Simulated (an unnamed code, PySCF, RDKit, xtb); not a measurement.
# [InBNH2]+: a search for the lowest isomer, part 2 of 2

Only the formula [InBNH2]+ is given (charge +1). Aim: find the structure of lowest free energy at 400 K, then its properties.

xtb, the unnamed code and PySCF; isolated molecules. The steps go on from the part before.

### Step 11. c051a at CCSD(T)/def2-TZVPP

Contents of input.yaml:

```yaml
crystal:
  periodic: [false, false, false]
  atoms:
    - {symbol: B, position_ang: [0.095505, -0.919848, 0.495092]}
    - {symbol: In, position_ang: [-2.243844, -0.421566, -1.023607]}
    - {symbol: "N", position_ang: [1.213356, -1.157926, 1.220562]}
    - {symbol: H, position_ang: [1.414539, -2.064667, 1.669398]}
    - {symbol: H, position_ang: [1.946971, -0.450072, 1.378303]}
basis:
  gaussian:
    orbitals: def2-TZVPP
total_charge: 1
correlation:
  method: ccsd_t
  frozen_orbitals: {"N": 1, H: 0, B: 1, In: 4}
```

Started as:

```console
$ dft run input.yaml --threads 1 --pin off --max-ram 2610MiB --events-out events.jsonl --progress --plain --runs-dir runs
```

Standard output, shortened:

```text
Warning: RAYON_NUM_THREADS=1 ignored (pool sized by the plan → 1); use --threads N
Functional definition: HF
  name "HF"
[...]
1029 factors; integrals over basis functions are off by at most 9.0e-4 eV
[...]
mean field -7329.15200824 eV, -269.3413684253 hartree, gradient 5.3e-6 eV, S^2 0.000000; 1 other end points of the search recorded, 0 dependent functions left out
6 core orbitals not correlated: weight in the atoms' cores, before any rotation towards them, 1.000 or more for the frozen orbitals, at most 0.000 for the correlated occupied ones
reference -7329.15200824 eV, -269.3413684253 hartree; 11, 11 occupied and 123, 123 virtual orbitals, 1029 factors
second order -14.54316733 eV of doubles, -0.00000000 eV of singles
cycle   1  -14.46911945 eV  change    7.4e-2 eV  update   9.3e-2
[...]
cycle   9  -14.92189328 eV  change   -1.5e-5 eV  update   2.4e-5
perturbative correction -0.52015237 eV, -0.0191152472 hartree
Total energy: -7344.59405389 eV, -269.9088531359 hartree
```

It took 12 s on 1 thread of Intel Xeon 6975P-C (Granite Rapids), shared host; peak memory 1 GiB.

### Step 12. Free energies and the winner

Energies in kcal/mol from c301ar; G adds the thermal terms to the CCSD(T)/def2-TZVPP energy.

| label | SMILES | spin | BLYP-D3(BJ)/def2-SVP | HF/def2-TZVPP | MP2/def2-TZVPP | CCSD(T)/def2-TZVPP | G | share at equilibrium | T1 |
| --- | --- | --- | --- | --- | --- | --- | --- | --- | --- |
| c301ar | [BH][NH].[In] ‡ | singlet | 0.0 | 0.0 | 0.0 | 0.0 | 0.0 | 100.0 % | 0.016 |
| c051a | [B][NH2].[In] ‡ | singlet | 25.0 | 17.5 | 26.2 | 21.7 | 22.6 | < 0.1 % | 0.015 |

‡ marks the bonded skeleton alone, with all bonds drawn single: no Lewis structure was assigned that passes a check against the bond lengths.

Lowest found: c301ar, `[BH][NH].[In]` ‡, a singlet of point group Cs. Bond lengths: B1–N3 1.283 Å, B1–H4 1.186 Å, N3–H5 1.022 Å. Angles: B1–N3–H5 136.2°, N3–B1–H4 172.2°.

```xyz
5

B     0.6622   -1.9664    0.9689
In   -1.0744    0.8457    0.0372
N     0.8767   -0.7112    0.8085
H     0.3129   -3.0952    1.0727
H     1.6752   -0.0808    0.9064
```

‡ marks the bonded skeleton alone, with all bonds drawn single: no Lewis structure was assigned that passes a check against the bond lengths.

### Step 13. Density, orbitals and dipole (PBE0/def2-TZVPD)

Contents of input.yaml:

```yaml
crystal:
  periodic: [false, false, false]
  atoms:
    - {symbol: B, position_ang: [0.662155, -1.966408, 0.968852]}
    - {symbol: In, position_ang: [-1.074362, 0.845701, 0.037212]}
    - {symbol: "N", position_ang: [0.876660, -0.711178, 0.808532]}
    - {symbol: H, position_ang: [0.312937, -3.095245, 1.072656]}
    - {symbol: H, position_ang: [1.675208, -0.080788, 0.906359]}
basis:
  gaussian:
    orbitals: def2-TZVPD
hamiltonian:
  xc: {name: PBE0}
total_charge: 1
output:
  forces: true
  orbitals: {seedname: orbitals}
```

Started as:

```console
$ dft run input.yaml --threads 1 --pin off --max-ram 2610MiB --events-out events.jsonl --progress --plain --runs-dir runs
```

Standard output, shortened:

```text
Warning: RAYON_NUM_THREADS=1 ignored (pool sized by the plan → 1); use --threads N
Functional definition: PBE0
  name "PBE0"
[...]
959 factors; their error is unknown
[...]
mean field -7365.11096646 eV, -270.6628357657 hartree, gradient 3.5e-5 eV, S^2 0.000000; 0 other end points of the search recorded, 0 dependent functions left out
[...]
reference -7365.11099612 eV, -270.6628368557 hartree; 17, 17 occupied and 131, 131 virtual orbitals, 959 factors
Total energy: -7365.11099612 eV, -270.6628368557 hartree
Atom 0 at     0.662155    -1.966408     0.968852 Å, force     0.110993     0.714243    -0.094125 eV/Å
Atom 1 at    -1.074362     0.845701     0.037212 Å, force     0.149828    -0.111015     0.057770 eV/Å
Atom 2 at     0.876660    -0.711178     0.808532 Å, force     0.121240    -0.495272     0.116379 eV/Å
Atom 3 at     0.312937    -3.095245     1.072656 Å, force     0.114772     0.345054    -0.029628 eV/Å
Atom 4 at     1.675208    -0.080788     0.906359 Å, force    -0.496833    -0.453011    -0.050395 eV/Å
Dipole moment:     0.248275    -0.370870     0.127831 e Å
```

Wall time 2.6 s (1 thread of Intel Xeon 6975P-C (Granite Rapids), shared host).

### Step 14. Frequencies after a tight-binding relaxation (GFN2-xTB)

Contents of start.xyz:

```xyz
5
c301ar
B      0.662155    -1.966408     0.968852
In    -1.074362     0.845701     0.037212
N      0.876660    -0.711178     0.808532
H      0.312937    -3.095245     1.072656
H      1.675208    -0.080788     0.906359
```

Started as:

```console
$ xtb start.xyz --gfn 2 --ohess tight --chrg 1
```

Standard output, shortened:

```text
* xtb version 6.7.1
[...]
          :  # basis functions                  20          :
[...]
          :  # electrons                        12          :
[...]
          :  Hamiltonian                  GFN2-xTB          :
[...]
          :  net charge                          1          :
          :  unpaired electrons                  0          :
[...]
   *** convergence criteria satisfied after 11 iterations ***
[...]
   *** GEOMETRY OPTIMIZATION CONVERGED AFTER 9 ITERATIONS ***
[...]
   *** convergence criteria satisfied after 3 iterations ***
[...]
         ::                     SUMMARY                     ::
         :::::::::::::::::::::::::::::::::::::::::::::::::::::
         :: total energy              -6.045902295678 Eh    ::
         :: gradient norm              0.000100794336 Eh/a0 ::
         :: HOMO-LUMO gap              5.888465361274 eV    ::
         ::.................................................::
         :: SCC energy                -6.136204673998 Eh    ::
         :: -> isotropic ES            0.114721358717 Eh    ::
         :: -> anisotropic ES         -0.002538467866 Eh    ::
         :: -> anisotropic XC          0.006129753099 Eh    ::
         :: -> dispersion             -0.002221943641 Eh    ::
         :: repulsion energy           0.090302378320 Eh    ::
         :: add. restraining           0.000000000000 Eh    ::
         :: total charge               1.000000000000 e     ::
         :::::::::::::::::::::::::::::::::::::::::::::::::::::
[...]
         6        2.0000           -0.6138344             -16.7033 (HOMO)
         7                         -0.3974374             -10.8148 (LUMO)
[...]
     #   Z          covCN         q      C6AA      α(0)
     1   5 B        1.789     0.297    35.328    12.523
     2  49 In       0.453     0.737   595.184    63.945
     3   7 N        2.152    -0.305    28.469     7.917
Molecule has the following symmetry elements: (sigma)
It seems to be the Cs point group
     4   1 H        0.947     0.034     2.533     2.488
     5   1 H        0.860     0.238     0.930     1.511
[...]
          | TOTAL ENERGY               -6.045902295677 Eh   |
          | TOTAL ENTHALPY             -6.015266828577 Eh   |
          | TOTAL FREE ENERGY          -6.049506412548 Eh   |
          | GRADIENT NORM               0.000100681552 Eh/α |
[...]
```

### Step 15. Electronic excitations (TD-CAM-B3LYP/def2-SVPD)

An in-house driver calls PySCF's response routines at TD-CAM-B3LYP/def2-SVPD; it has no typed input.

Standard output:

```text
coarse grid: 23336 points
cycle   1  E = -270.1092576728  dE = -2.041e+01  |g| = 1.502e+00  |ddm| = 1.324e+01
cycle   2  E = -270.3975967527  dE = -2.883e-01  |g| = 1.064e+00  |ddm| = 6.639e+00
cycle   3  E = -270.5927874063  dE = -1.952e-01  |g| = 2.813e-01  |ddm| = 1.805e+00
cycle   4  E = -270.6096177874  dE = -1.683e-02  |g| = 7.936e-02  |ddm| = 2.930e-01
cycle   5  E = -270.6111163978  dE = -1.499e-03  |g| = 1.005e-02  |ddm| = 1.210e-01
cycle   6  E = -270.6111577584  dE = -4.136e-05  |g| = 2.330e-03  |ddm| = 2.622e-02
cycle   7  E = -270.6111623637  dE = -4.605e-06  |g| = 4.758e-04  |ddm| = 9.244e-03
final grid: 46992 points
cycle   8  E = -270.6111530321  dE = -2.558e-07  |g| = 2.943e-04  |ddm| = 1.426e-03
cycle   9  E = -270.6111530650  dE = -3.291e-08  |g| = 3.268e-04  |ddm| = 6.048e-04
cycle  10  E = -270.6111530907  dE = -2.566e-08  |g| = 7.883e-05  |ddm| = 2.709e-04
cycle  11  E = -270.6111530957  dE = -4.983e-09  |g| = 3.191e-05  |ddm| = 1.850e-04
cycle  12  E = -270.6111530963  dE = -6.297e-10  |g| = 2.285e-06  |ddm| = 7.406e-05
converged SCF energy = -270.6111530963

Static polarisability (au): isotropic 51.192, principal 40.102 45.332 68.141

Singlet excitations
state   eV       nm        f      main configurations
  1   5.7383    216.1   0.10583   H->L 0.94
  2   5.8840    210.7   0.00000   H-1->L 0.54, H-1->L+2 0.25, H-1->L+3 0.18
  3   6.0133    206.2   0.14216   H->L+1 0.96
  4   6.5232    190.1   0.03486   H-1->L+1 0.67, H->L+2 0.22
  5   6.6751    185.7   0.00245   H-1->L+2 0.44, H-1->L 0.43, H-1->L+3 0.10
  6   7.0193    176.6   0.34869   H->L+2 0.37, H-1->L+1 0.30, H->L+3 0.19
  7   7.5031    165.2   0.02161   H->L+4 0.68, H-1->L+3 0.11, H-2->L+4 0.09
  8   7.5887    163.4   0.84862   H->L+3 0.43, H->L+2 0.37, H-1->L+4 0.15

Triplet excitations (Tamm-Dancoff, eV): 4.3386 4.5132 5.4611
```

The roots found:

| excited state | energy (eV) | strength |
| --- | --- | --- |
| 1 | 5.738 | 0.1058 |
| 2 | 5.884 | 0.0000 |
| 3 | 6.013 | 0.1422 |
| 4 | 6.523 | 0.0349 |
| 5 | 6.675 | 0.0024 |
| 6 | 7.019 | 0.3487 |
| 7 | 7.503 | 0.0216 |
| 8 | 7.589 | 0.8486 |

### Step 16. One electron fewer at the same geometry (PBE0/def2-TZVPD)

Contents of input.yaml:

```yaml
basis:
  gaussian:
    orbitals: def2-TZVPD
crystal:
  periodic: [false, false, false]
  atoms:
    - {symbol: B, position_ang: [0.662155, -1.966408, 0.968852]}
    - {symbol: In, position_ang: [-1.074362, 0.845701, 0.037212]}
    - {symbol: N, position_ang: [0.876660, -0.711178, 0.808532]}
    - {symbol: H, position_ang: [0.312937, -3.095245, 1.072656]}
    - {symbol: H, position_ang: [1.675208, -0.080788, 0.906359]}
hamiltonian:
  xc: pbe0
total_charge: 2
magnetization:
  spin_polarized: true
  initial_magnetization: 1
```

Started as:

```console
$ dft run input.yaml --threads 1 --pin off --max-ram 2610MiB --events-out events.jsonl --progress --plain --runs-dir runs
```

Standard output:

```text
Warning: RAYON_NUM_THREADS=1 ignored (pool sized by the plan → 1); use --threads N
Functional definition: PBE0
  name "PBE0"
  parameter a = 0.25
  parameter kappa = 0.804
  parameter beta = 0.06672455060314922
  exchange = (1 - a)*pbe_x(kappa = kappa, mu = beta*pi^2/3) + a*exact_x
  correlation = pbe_c(beta = beta)
959 factors; their error is unknown
mean field evaluation 1: about -7299.3150 eV, gradient 9.4e1 eV
mean field evaluation 2: about -6983.8377 eV, gradient 1.5e2 eV
mean field evaluation 4: about -7342.4107 eV, gradient 3.7e1 eV
mean field evaluation 8: about -7349.7187 eV, gradient 5.5e-1 eV
mean field evaluation 16: about -7349.7699 eV, gradient 8.9e-4 eV
mean field evaluation 32: about -7349.6385 eV, gradient 9.3e-1 eV
mean field -7349.76994074 eV, -270.0990634692 hartree, gradient 1.9e-5 eV, S^2 0.762193; 2 other end points of the search recorded, 0 dependent functions left out
reference -7349.76997085 eV, -270.0990645759 hartree; 17, 16 occupied and 131, 132 virtual orbitals, 959 factors
Total energy: -7349.76997085 eV, -270.0990645759 hartree
```

Wall time 8.7 s (1 thread of Intel Xeon 6975P-C (Granite Rapids), shared host); peak memory 0.44 GiB.

Difference from the parent: 15.34 eV.

### Step 17. One electron more at the same geometry (PBE0/def2-TZVPD)

Contents of input.yaml:

```yaml
crystal:
  periodic: [false, false, false]
  atoms:
    - {symbol: B, position_ang: [0.662155, -1.966408, 0.968852]}
    - {symbol: In, position_ang: [-1.074362, 0.845701, 0.037212]}
    - {symbol: N, position_ang: [0.876660, -0.711178, 0.808532]}
    - {symbol: H, position_ang: [0.312937, -3.095245, 1.072656]}
    - {symbol: H, position_ang: [1.675208, -0.080788, 0.906359]}
basis:
  gaussian: {orbitals: def2-TZVPD}
total_charge: 0
magnetization: {spin_polarized: true, initial_magnetization: 1}
hamiltonian: {xc: pbe0}
scf: {lower_state_search: off}
```

Started as:

```console
$ dft run input.yaml --threads 1 --pin off --max-ram 2610MiB --events-out events.jsonl --progress --plain --runs-dir runs
```

Standard output, shortened:

```text
Warning: RAYON_NUM_THREADS=1 ignored (pool sized by the plan → 1); use --threads N
Functional definition: PBE0
  name "PBE0"
[...]
959 factors; their error is unknown
[...]
mean field -7370.09857373 eV, -270.8461269524 hartree, gradient 9.7e-6 eV, S^2 0.753607; 0 other end points of the search recorded, 0 dependent functions left out
reference -7370.09861438 eV, -270.8461284462 hartree; 18, 17 occupied and 130, 131 virtual orbitals, 959 factors
Total energy: -7370.09861438 eV, -270.8461284462 hartree
Checks for a lower state left out: stability, starts, cluster_reference, orbital_swaps, neighbouring_geometries, increment
```

It took 2.6 s on 1 thread of Intel Xeon 6975P-C (Granite Rapids), shared host.

Parent less the species with the added electron: 4.99 eV.

### Step 18. The triplet at the same geometry (PBE0/def2-TZVPD)

Contents of input.yaml:

```yaml
crystal:
  periodic: [false, false, false]
  atoms:
    - {symbol: B, position_ang: [0.662155, -1.966408, 0.968852]}
    - {symbol: In, position_ang: [-1.074362, 0.845701, 0.037212]}
    - {symbol: "N", position_ang: [0.876660, -0.711178, 0.808532]}
    - {symbol: H, position_ang: [0.312937, -3.095245, 1.072656]}
    - {symbol: H, position_ang: [1.675208, -0.080788, 0.906359]}
basis:
  gaussian:
    orbitals: def2-TZVPD
total_charge: 1
magnetization:
  spin_polarized: true
  initial_magnetization: 2
hamiltonian:
  xc: {name: PBE0}
```

Started as:

```console
$ dft run input.yaml --threads 1 --pin off --max-ram 2610MiB --events-out events.jsonl --progress --plain --runs-dir runs
```

Standard output:

```text
Warning: RAYON_NUM_THREADS=1 ignored (pool sized by the plan → 1); use --threads N
Functional definition: PBE0
  name "PBE0"
  parameter a = 0.25
  parameter kappa = 0.804
  parameter beta = 0.06672455060314922
  exchange = (1 - a)*pbe_x(kappa = kappa, mu = beta*pi^2/3) + a*exact_x
  correlation = pbe_c(beta = beta)
959 factors; their error is unknown
mean field evaluation 1: about -7332.6205 eV, gradient 7.4e1 eV
mean field evaluation 2: about -7120.5418 eV, gradient 1.4e2 eV
mean field evaluation 4: about -7356.2952 eV, gradient 2.4e1 eV
mean field evaluation 8: about -7360.7698 eV, gradient 5.7e-1 eV
mean field evaluation 16: about -7360.8299 eV, gradient 3.0e-3 eV
mean field evaluation 32: about -7360.7828 eV, gradient 4.7e-1 eV
mean field -7360.82991968 eV, -270.5055101984 hartree, gradient 5.9e-6 eV, S^2 2.003730; 4 other end points of the search recorded, 0 dependent functions left out
reference -7360.82996202 eV, -270.5055117545 hartree; 18, 16 occupied and 130, 132 virtual orbitals, 959 factors
Total energy: -7360.82996202 eV, -270.5055117545 hartree
```

Wall time 9 s (1 thread of Intel Xeon 6975P-C (Granite Rapids), shared host); peak memory 0.44 GiB.

It lies 4.28 eV above the singlet.

### Step 19. Stability of the closed-shell solution (PBE0/def2-SVP)

Contents of mol.xyz:

```xyz
5
BH2InN
B      0.662155    -1.966408     0.968852
In    -1.074362     0.845701     0.037212
N      0.876660    -0.711178     0.808532
H      0.312937    -3.095245     1.072656
H      1.675208    -0.080788     0.906359
```

Contents of calc.py:

```python
from pyscf import gto, dft

mol = gto.M(
    atom='mol.xyz',
    ecp={'In': 'def2-svp'},
    max_memory=1860,
    basis='def2-svp',
    charge=1,
    verbose=3,
)

ks = dft.RKS(mol)
ks.xc = 'pbe0'
ks = ks.density_fit(auxbasis='def2-universal-jkfit')
ks.grids.level = 3
ks.max_cycle = 100
ks.kernel()
if not ks.converged:
    ks = ks.newton().run(ks.mo_coeff, ks.mo_occ)

e_tot = ks.e_tot
print(f'total energy: {e_tot:.8f} hartree')
mo_i, mo_e, stable_i, stable_e = ks.stability(internal=True, external=True, return_status=True)
print('stable: internal', stable_i, 'external', stable_e)
```

Started as:

```console
$ OMP_NUM_THREADS=1 python calc.py
```

Standard output:

```text
converged SCF energy = -270.567912278558
total energy: -270.56791228 hartree
<class 'pyscf.df.df_jk.DFRKS'> wavefunction is stable in the internal stability analysis
<class 'pyscf.df.df_jk.DFRKS'> wavefunction is stable in the real -> complex stability analysis
<class 'pyscf.df.df_jk.DFRKS'> wavefunction is stable in the RHF/RKS -> UHF/UKS stability analysis
stable: internal True external True
```

### Step 20. Outcome

This closing draws on all 2 parts.

```
                                                       quantity                                                                               value
                                         lowest structure found                                                        [BH][NH].[In] ‡, singlet, Cs
                                                  next finalist                                 [B][NH2].[In] ‡, singlet, 22.6 kcal/mol higher in G
                      share at equilibrium, among the finalists                                                                             100.0 %
                                                         funnel  22 starts, 11 minima at GFN2-xTB, 8 screening runs, 1 rescued, 3 relaxed, 2 ranked
harmonic wavenumbers, lowest and highest (BLYP-D3(BJ)/def2-SVP)                                                                   135 and 3560 cm⁻¹
                            rotational constants, same geometry                                                        1.626, 0.08597, 0.08165 cm⁻¹
                                  HOMO energy (PBE0/def2-TZVPD)                                                                           -13.21 eV
                                  LUMO energy (PBE0/def2-TZVPD)                                                                            -6.73 eV
                                HOMO–LUMO gap (PBE0/def2-TZVPD)                                                                             6.47 eV
                     lowest excitation (TD-CAM-B3LYP/def2-SVPD)                                                                 5.74 eV (f = 0.106)
                   strongest of the states computed, same level                                                                 7.59 eV (f = 0.849)
            lowest triplet excitation, same level, Tamm-Dancoff                                                                             4.34 eV
                                     vertical ionisation energy                                                                            15.34 eV
                 vertical recombination energy (electron added)                                                                             4.99 eV
                                  vertical triplet less singlet                                                                            +4.28 eV
```

`[BH][NH].[In]` ‡ comes out lowest. Among the finalists first place is clear (22.6 kcal/mol); structures outside the list aren't covered. BLYP-D3(BJ)/def2-SVP, HF/def2-TZVPP and MP2/def2-TZVPP already put its bonding pattern lowest among the structures in one piece. Spin-orbit coupling, which matters for elements this heavy, is left out. Lowest found is not proven lowest: the search is finite, and each finalist counts with one conformer.

‡ marks the bonded skeleton alone, with all bonds drawn single: no Lewis structure was assigned that passes a check against the bond lengths.
